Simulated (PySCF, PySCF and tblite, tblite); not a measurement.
# C₇H₁₁Cl: telling isomers apart by computed NMR, part 3 of 4

PySCF and tblite. Atoms count from 0. The steps go on from the part before.

### Step 12. GFN2-xTB relaxation, isomer D, conformer 1

Job settings and geometry (Å):

```
{"job": {"xc": "GFN2-xTB", "basis": "xTB", "kind": "relax"}, "charge": 0, "multiplicity": 1}
Cl    -0.920200     1.595000    -2.208300
C     -0.323800     1.408800    -0.540200
C     -1.344000     0.652300     0.319500
C     -1.386800    -0.832700    -0.008700
C     -0.054400    -1.510800     0.335500
C      1.119300    -0.757800    -0.221900
C      1.769500     0.312900     0.631900
C      1.015100     0.706200    -0.601100
H     -0.175400     2.414100    -0.138200
H     -1.117600     0.783800     1.383800
H     -2.353700     1.086600     0.170300
H     -1.630200    -0.999900    -1.056500
H     -2.188200    -1.320800     0.587800
H      0.054400    -1.610600     1.412800
H     -0.059900    -2.519300    -0.074600
H      1.773600    -1.387200    -0.800600
H      2.852200     0.389200     0.615200
H      1.341000     0.530800     1.606200
H      1.619300     1.068800    -1.420400
```

Standard output:

```text
step      E/eV     max force
  0    -684.21434    0.894
  1    -684.24956    0.447
  2    -684.25842    0.226
  3    -684.26519    0.181
  4    -684.27007    0.227
  5    -684.27461    0.215
  6    -684.27731    0.099
  7    -684.27878    0.115
  8    -684.27999    0.114
  9    -684.28131    0.107
 10    -684.28249    0.073
 11    -684.28339    0.073
 12    -684.28415    0.097
 13    -684.28501    0.086
 14    -684.28601    0.065
 15    -684.28697    0.058
 16    -684.28771    0.083
 17    -684.28832    0.094
 18    -684.28887    0.069
 19    -684.28932    0.044
 20    -684.28965    0.035
 21    -684.28965    0.035
 22    -684.28978    0.028
 23    -684.29008    0.029
 24    -684.29017    0.029
 25    -684.29041    0.030
 26    -684.29052    0.030
 27    -684.29063    0.025
 28    -684.29071    0.020
 29    -684.29079    0.023
 30    -684.29085    0.017
 31    -684.29090    0.016
 32    -684.29094    0.014
 33    -684.29098    0.013
 34    -684.29101    0.012
 35    -684.29104    0.011
 36    -684.29106    0.011
 37    -684.29108    0.010
 38    -684.29110    0.010
 39    -684.29111    0.009
 40    -684.29113    0.008
 41    -684.29115    0.010
 42    -684.29116    0.010
 43    -684.29117    0.008
 44    -684.29118    0.008
 45    -684.29119    0.005
 46    -684.29119    0.005
 47    -684.29119    0.004
```

Relaxing gained 0.077 eV and moved the atoms by 0.06 Å on average (rms).

GFN2-xTB relaxation, isomer D, conformer 2:

Job settings and geometry (Å):

```
{"job": {"xc": "GFN2-xTB", "basis": "xTB", "kind": "relax"}, "charge": 0, "multiplicity": 1}
Cl     1.083300    -2.787900    -1.045300
C      0.653600    -1.349700    -0.068700
C      1.531200    -0.172100    -0.489800
C      1.066700     1.122500     0.191300
C     -0.343600     1.503400    -0.233200
C     -1.319500     0.363500    -0.232000
C     -1.546200    -0.463000     0.997800
C     -0.809600    -1.059600    -0.179400
H      0.897300    -1.625700     0.978500
H      2.568300    -0.365700    -0.242500
H      1.464900    -0.027300    -1.582100
H      1.755700     1.928100    -0.035000
H      1.093400     0.978700     1.297500
H     -0.713700     2.316500     0.389200
H     -0.296500     1.908100    -1.261300
H     -2.185800     0.580900    -0.831500
H     -2.556000    -0.809000     1.198600
H     -0.993200    -0.237100     1.902700
H     -1.360300    -1.795400    -0.762200
```

Standard output:

```text
step      E/eV     max force
  0    -684.22452    1.121
  1    -684.26208    0.230
  2    -684.26539    0.163
  3    -684.26882    0.116
  4    -684.27052    0.092
  5    -684.27246    0.090
  6    -684.27337    0.062
  7    -684.27403    0.058
  8    -684.27464    0.073
  9    -684.27524    0.069
 10    -684.27566    0.044
 11    -684.27603    0.049
 12    -684.27646    0.050
 13    -684.27702    0.057
 14    -684.27756    0.056
 15    -684.27795    0.047
 16    -684.27828    0.054
 17    -684.27863    0.048
 18    -684.27895    0.045
 19    -684.27917    0.042
 20    -684.27930    0.029
 21    -684.27930    0.029
 22    -684.27936    0.025
 23    -684.27953    0.020
 24    -684.27956    0.019
 25    -684.27965    0.025
 26    -684.27970    0.022
 27    -684.27976    0.016
 28    -684.27979    0.014
 29    -684.27982    0.012
 30    -684.27985    0.016
 31    -684.27987    0.015
 32    -684.27990    0.010
 33    -684.27991    0.008
 34    -684.27992    0.009
 35    -684.27994    0.009
 36    -684.27995    0.008
 37    -684.27996    0.007
 38    -684.27997    0.008
 39    -684.27998    0.008
 40    -684.27999    0.010
 41    -684.28001    0.009
 42    -684.28002    0.008
 43    -684.28003    0.006
 44    -684.28003    0.006
 45    -684.28004    0.006
 46    -684.28005    0.005
 47    -684.28005    0.005
 48    -684.28006    0.004
 49    -684.28006    0.004
 50    -684.28007    0.004
 51    -684.28007    0.005
 52    -684.28007    0.004
 53    -684.28007    0.003
```

Gain 0.056 eV; displacement 0.04 Å root mean square.

### Step 13. GFN2-xTB relaxation, isomer D, conformer 3

Job settings and geometry (Å):

```
{"job": {"xc": "GFN2-xTB", "basis": "xTB", "kind": "relax"}, "charge": 0, "multiplicity": 1}
Cl     2.439500     1.927600    -0.352100
C      1.021300     0.958700     0.132800
C     -0.268400     1.596700    -0.333400
C     -1.524700     0.725700    -0.124400
C     -1.232700    -0.679300     0.452600
C     -0.076100    -1.303800    -0.273300
C      1.203900    -1.647900     0.449800
C      1.156400    -0.426300    -0.427100
H      1.045400     0.920200     1.239000
H     -0.427600     2.565600     0.165800
H     -0.212200     1.818100    -1.412800
H     -2.045600     0.609300    -1.076300
H     -2.232000     1.234800     0.559700
H     -1.017900    -0.600200     1.516600
H     -2.122000    -1.304100     0.347500
H     -0.375500    -1.902600    -1.108400
H      1.771400    -2.501800     0.101800
H      1.249500    -1.521600     1.528100
H      1.637500    -0.459800    -1.393300
```

Standard output:

```text
step      E/eV     max force
  0    -684.09471    1.092
  1    -684.13093    0.312
  2    -684.13780    0.228
  3    -684.14646    0.218
  4    -684.15157    0.193
  5    -684.15529    0.130
  6    -684.15762    0.107
  7    -684.15917    0.099
  8    -684.16048    0.108
  9    -684.16171    0.095
 10    -684.16265    0.071
 11    -684.16333    0.065
 12    -684.16394    0.091
 13    -684.16459    0.102
 14    -684.16523    0.082
 15    -684.16573    0.048
 16    -684.16608    0.041
 17    -684.16639    0.052
 18    -684.16674    0.054
 19    -684.16711    0.046
 20    -684.16743    0.041
 21    -684.16767    0.035
 22    -684.16767    0.035
 23    -684.16777    0.027
 24    -684.16802    0.032
 25    -684.16809    0.032
 26    -684.16826    0.024
 27    -684.16836    0.027
 28    -684.16851    0.037
 29    -684.16865    0.035
 30    -684.16879    0.024
 31    -684.16890    0.024
 32    -684.16900    0.028
 33    -684.16911    0.031
 34    -684.16924    0.024
 35    -684.16934    0.020
 36    -684.16941    0.018
 37    -684.16947    0.019
 38    -684.16953    0.018
 39    -684.16959    0.015
 40    -684.16965    0.018
 41    -684.16970    0.021
 42    -684.16974    0.018
 43    -684.16977    0.014
 44    -684.16980    0.012
 45    -684.16982    0.011
 46    -684.16984    0.007
 47    -684.16985    0.007
 48    -684.16986    0.007
 49    -684.16987    0.009
 50    -684.16987    0.008
 51    -684.16988    0.005
 52    -684.16988    0.004
```

Gain 0.075 eV; displacement 0.06 Å root mean square.

### Step 14. Shieldings, isomer D, conformer 1: PBE0/pcSseg-1 in dimethylsulfoxide

Job settings and geometry (Å):

```
{"job": {"xc": "PBE0", "basis": "pcSseg-1", "solvent": "dimethylsulfoxide", "kind": "nmr", "pop": false}, "charge": 0, "multiplicity": 1}
Cl    -0.993704     1.547287    -2.176094
C     -0.320228     1.385800    -0.511314
C     -1.333291     0.648616     0.353343
C     -1.381876    -0.827572    -0.025317
C     -0.067453    -1.515515     0.339428
C      1.136116    -0.763453    -0.198317
C      1.763384     0.316885     0.633687
C      1.004689     0.676602    -0.610625
H     -0.185006     2.416010    -0.166414
H     -1.047229     0.753960     1.402441
H     -2.314694     1.108342     0.225791
H     -1.557969    -0.910797    -1.099066
H     -2.207562    -1.318043     0.492390
H      0.005244    -1.591757     1.427924
H     -0.068924    -2.530833    -0.059719
H      1.812268    -1.366337    -0.791335
H      2.836711     0.431389     0.625090
H      1.312801     0.544071     1.587575
H      1.596919     1.004598    -1.456928
```

Standard output:

```text
coarse grid: 16048 points
cycle   1  E = -732.9277453408  dE =  1.135e+00  |g| = 3.886e-01  |ddm| = 3.881e+00
cycle   2  E = -732.9249192779  dE =  2.826e-03  |g| = 4.260e-01  |ddm| = 7.434e-01
cycle   3  E = -732.9693791023  dE = -4.446e-02  |g| = 4.164e-02  |ddm| = 3.982e-01
cycle   4  E = -732.9697253687  dE = -3.463e-04  |g| = 1.612e-02  |ddm| = 5.937e-02
cycle   5  E = -732.9697780463  dE = -5.268e-05  |g| = 4.410e-03  |ddm| = 1.880e-02
cycle   6  E = -732.9697820986  dE = -4.052e-06  |g| = 1.413e-03  |ddm| = 5.183e-03
final grid: 149296 points
cycle   7  E = -733.0191225117  dE = -6.756e-05  |g| = 9.981e-03  |ddm| = 4.797e-02
cycle   8  E = -733.0191085865  dE =  1.393e-05  |g| = 1.245e-02  |ddm| = 2.228e-02
cycle   9  E = -733.0191477184  dE = -3.913e-05  |g| = 1.058e-03  |ddm| = 1.298e-02
cycle  10  E = -733.0191479168  dE = -1.984e-07  |g| = 3.012e-04  |ddm| = 1.374e-03
cycle  11  E = -733.0191479375  dE = -2.069e-08  |g| = 7.623e-05  |ddm| = 3.167e-04
cycle  12  E = -733.0191479388  dE = -1.313e-09  |g| = 1.976e-05  |ddm| = 8.916e-05
cycle  13  E = -733.0191479389  dE = -9.572e-11  |g| = 2.892e-06  |ddm| = 2.227e-05
converged SCF energy = -733.0191479389

GIAO shielding tensors (ppm)
atom      isotropic    diamagn.    paramagn.     s11        s22        s33       span
  0 Cl     785.629    1147.256    -361.627    510.139    762.651   1084.099    573.960
  1 C      121.449     243.228    -121.779     86.583    112.629    165.136     78.553
  2 C      154.341     246.422     -92.081    147.077    151.566    164.380     17.303
  3 C      167.427     245.596     -78.169    161.764    168.392    172.126     10.362
  4 C      159.275     244.141     -84.867    148.296    161.809    167.719     19.424
  5 C      174.197     249.055     -74.859    142.793    167.314    212.483     69.690
  6 C      172.043     252.527     -80.485    145.016    169.395    201.718     56.702
  7 C      164.371     249.082     -84.712    131.450    156.802    204.859     73.409
  8 H       26.784      28.914      -2.130     21.386     26.418     32.548     11.162
  9 H       30.206      29.959       0.247     26.354     28.056     36.207      9.853
 10 H       29.925      29.446       0.479     24.926     28.152     36.698     11.773
 11 H       29.974      29.573       0.400     25.173     30.111     34.637      9.464
 12 H       30.504      28.879       1.626     25.034     27.788     38.690     13.657
 13 H       30.256      29.197       1.060     24.797     28.997     36.976     12.179
 14 H       29.521      28.951       0.570     24.532     27.459     36.572     12.041
 15 H       30.463      30.705      -0.242     23.283     27.260     40.845     17.562
 16 H       30.805      30.327       0.478     24.945     25.946     41.524     16.579
 17 H       31.642      31.126       0.516     25.318     31.290     38.319     13.001
 18 H       30.483      30.999      -0.516     22.730     29.416     39.303     16.573
```

Run time: 34 s. Hardware: 1 thread of Arm Neoverse V2, shared host.

Key values: HOMO -7.86 eV, LUMO 0.88 eV; dipole 2.99 D.

### Step 15. Shieldings, isomer D, conformer 2: PBE0/pcSseg-1 in dimethylsulfoxide

Job settings and geometry (Å):

```
{"job": {"xc": "PBE0", "basis": "pcSseg-1", "solvent": "dimethylsulfoxide", "kind": "nmr", "pop": false}, "charge": 0, "multiplicity": 1}
Cl     1.083985    -2.766193    -1.053926
C      0.663962    -1.337774    -0.054046
C      1.514074    -0.154986    -0.498484
C      1.055927     1.104364     0.232059
C     -0.333040     1.512647    -0.252995
C     -1.311994     0.359576    -0.242565
C     -1.539534    -0.448130     0.999522
C     -0.820569    -1.059316    -0.169741
H      0.922492    -1.622534     0.971165
H      2.565057    -0.361823    -0.291121
H      1.400172    -0.012209    -1.574927
H      1.758072     1.917353     0.041855
H      1.047089     0.919942     1.307893
H     -0.720348     2.328348     0.363518
H     -0.251136     1.885485    -1.277404
H     -2.182428     0.535746    -0.864293
H     -2.539954    -0.785381     1.223832
H     -0.959256    -0.206728     1.876836
H     -1.362374    -1.799137    -0.744638
```

Standard output:

```text
coarse grid: 16048 points
cycle   1  E = -732.9264057117  dE =  1.134e+00  |g| = 3.869e-01  |ddm| = 3.897e+00
cycle   2  E = -732.9235719728  dE =  2.834e-03  |g| = 4.244e-01  |ddm| = 7.362e-01
cycle   3  E = -732.9675555092  dE = -4.398e-02  |g| = 4.202e-02  |ddm| = 3.931e-01
cycle   4  E = -732.9679057667  dE = -3.503e-04  |g| = 1.702e-02  |ddm| = 6.068e-02
cycle   5  E = -732.9679656194  dE = -5.985e-05  |g| = 4.080e-03  |ddm| = 1.953e-02
cycle   6  E = -732.9679690152  dE = -3.396e-06  |g| = 1.462e-03  |ddm| = 4.948e-03
final grid: 149296 points
cycle   7  E = -733.0181651992  dE = -6.995e-05  |g| = 1.016e-02  |ddm| = 4.653e-02
cycle   8  E = -733.0181507509  dE =  1.445e-05  |g| = 1.265e-02  |ddm| = 2.295e-02
cycle   9  E = -733.0181914954  dE = -4.074e-05  |g| = 1.102e-03  |ddm| = 1.336e-02
cycle  10  E = -733.0181917150  dE = -2.196e-07  |g| = 3.075e-04  |ddm| = 1.418e-03
cycle  11  E = -733.0181917361  dE = -2.116e-08  |g| = 8.144e-05  |ddm| = 3.175e-04
cycle  12  E = -733.0181917376  dE = -1.495e-09  |g| = 2.112e-05  |ddm| = 9.540e-05
cycle  13  E = -733.0181917377  dE = -1.012e-10  |g| = 3.248e-06  |ddm| = 2.411e-05
converged SCF energy = -733.0181917377

GIAO shielding tensors (ppm)
atom      isotropic    diamagn.    paramagn.     s11        s22        s33       span
  0 Cl     762.879    1146.499    -383.619    525.724    697.330   1065.583    539.859
  1 C      122.227     242.508    -120.281     92.527    118.596    155.557     63.030
  2 C      148.397     246.302     -97.905    134.113    150.578    160.499     26.385
  3 C      165.642     247.072     -81.430    156.848    165.925    174.152     17.305
  4 C      161.197     243.780     -82.583    157.284    161.774    164.534      7.250
  5 C      171.840     248.637     -76.796    143.086    164.149    208.285     65.199
  6 C      176.801     252.851     -76.050    150.092    175.378    204.933     54.841
  7 C      164.010     249.125     -85.115    134.871    146.736    210.424     75.553
  8 H       27.620      28.726      -1.106     22.683     28.695     31.481      8.798
  9 H       29.763      29.318       0.445     24.563     29.056     35.671     11.108
 10 H       30.447      30.073       0.374     26.379     30.156     34.807      8.428
 11 H       30.133      28.973       1.160     24.435     27.656     38.309     13.874
 12 H       30.726      30.451       0.275     27.346     28.366     36.467      9.120
 13 H       29.762      28.629       1.133     24.803     27.292     37.190     12.387
 14 H       29.857      29.573       0.284     25.296     27.331     36.943     11.647
 15 H       30.502      30.708      -0.206     23.325     27.203     40.977     17.652
 16 H       30.939      30.549       0.391     25.050     26.042     41.726     16.676
 17 H       31.590      31.289       0.301     25.517     31.039     38.214     12.697
 18 H       30.433      31.297      -0.864     22.250     30.111     38.939     16.689
```

Wall time 33 s (1 thread of Arm Neoverse V2, shared host).

This run: HOMO -7.76 eV, LUMO 0.76 eV; dipole 3.14 D.

### Step 16. Shieldings, isomer D, conformer 3: PBE0/pcSseg-1 in dimethylsulfoxide

Job settings and geometry (Å):

```
{"job": {"xc": "PBE0", "basis": "pcSseg-1", "solvent": "dimethylsulfoxide", "kind": "nmr", "pop": false}, "charge": 0, "multiplicity": 1}
Cl     2.397801     1.955467    -0.249229
C      0.987397     0.929809     0.161719
C     -0.285833     1.600708    -0.353067
C     -1.536059     0.722178    -0.131243
C     -1.212415    -0.649984     0.477334
C     -0.082731    -1.304885    -0.283412
C      1.197011    -1.652202     0.416219
C      1.134770    -0.436124    -0.456340
H      0.979257     0.872342     1.252598
H     -0.405196     2.566088     0.139914
H     -0.153872     1.791187    -1.419344
H     -2.034783     0.565320    -1.088552
H     -2.241003     1.237336     0.522317
H     -0.932607    -0.525869     1.524744
H     -2.106553    -1.274595     0.447726
H     -0.385754    -1.925526    -1.116382
H      1.761013    -2.501970     0.063683
H      1.249260    -1.509600     1.485350
H      1.660493    -0.450429    -1.401497
```

Standard output:

```text
coarse grid: 16048 points
cycle   1  E = -732.9230970267  dE =  1.131e+00  |g| = 3.814e-01  |ddm| = 3.921e+00
cycle   2  E = -732.9224731027  dE =  6.239e-04  |g| = 4.082e-01  |ddm| = 7.233e-01
cycle   3  E = -732.9633014003  dE = -4.083e-02  |g| = 4.051e-02  |ddm| = 3.715e-01
cycle   4  E = -732.9636181739  dE = -3.168e-04  |g| = 1.782e-02  |ddm| = 5.789e-02
cycle   5  E = -732.9636852238  dE = -6.705e-05  |g| = 4.026e-03  |ddm| = 1.994e-02
cycle   6  E = -732.9636885982  dE = -3.374e-06  |g| = 1.418e-03  |ddm| = 4.694e-03
final grid: 149296 points
cycle   7  E = -733.0131556987  dE = -7.428e-05  |g| = 9.814e-03  |ddm| = 4.831e-02
cycle   8  E = -733.0131432297  dE =  1.247e-05  |g| = 1.206e-02  |ddm| = 2.131e-02
cycle   9  E = -733.0131802202  dE = -3.699e-05  |g| = 1.149e-03  |ddm| = 1.241e-02
cycle  10  E = -733.0131804664  dE = -2.462e-07  |g| = 3.210e-04  |ddm| = 1.400e-03
cycle  11  E = -733.0131804899  dE = -2.351e-08  |g| = 7.772e-05  |ddm| = 3.152e-04
cycle  12  E = -733.0131804912  dE = -1.326e-09  |g| = 1.990e-05  |ddm| = 9.448e-05
cycle  13  E = -733.0131804913  dE = -9.572e-11  |g| = 3.626e-06  |ddm| = 2.291e-05
converged SCF energy = -733.0131804913

GIAO shielding tensors (ppm)
atom      isotropic    diamagn.    paramagn.     s11        s22        s33       span
  0 Cl     796.398    1146.277    -349.879    623.649    693.747   1071.799    448.150
  1 C      119.419     242.549    -123.130     86.700    116.549    155.007     68.307
  2 C      152.238     245.833     -93.595    128.599    155.073    173.043     44.445
  3 C      161.757     245.862     -84.104    143.128    168.754    173.390     30.262
  4 C      161.565     245.250     -83.686    146.276    164.172    174.246     27.970
  5 C      172.344     249.436     -77.092    139.111    165.649    212.271     73.160
  6 C      172.131     254.147     -82.016    145.836    158.193    212.364     66.527
  7 C      165.599     249.268     -83.669    135.597    146.339    214.860     79.263
  8 H       28.097      29.257      -1.161     23.473     29.801     31.017      7.544
  9 H       29.615      29.413       0.202     23.731     29.658     35.456     11.725
 10 H       29.971      30.180      -0.209     24.993     30.425     34.495      9.502
 11 H       29.864      29.860       0.004     24.612     28.361     36.619     12.007
 12 H       29.873      29.072       0.801     23.846     28.137     37.637     13.791
 13 H       31.051      30.248       0.803     26.478     29.330     37.345     10.867
 14 H       29.694      29.111       0.583     24.534     27.520     37.029     12.495
 15 H       30.546      31.341      -0.795     23.903     27.066     40.670     16.767
 16 H       30.815      30.450       0.365     25.140     26.173     41.132     15.991
 17 H       31.684      31.311       0.373     25.934     29.555     39.564     13.629
 18 H       30.703      31.622      -0.918     23.813     29.285     39.012     15.199
```

Wall time 34 s (1 thread of Arm Neoverse V2, shared host).

This run: HOMO -7.77 eV, LUMO 0.79 eV; dipole 3.18 D.

(Part 3 of 4 ends here.)
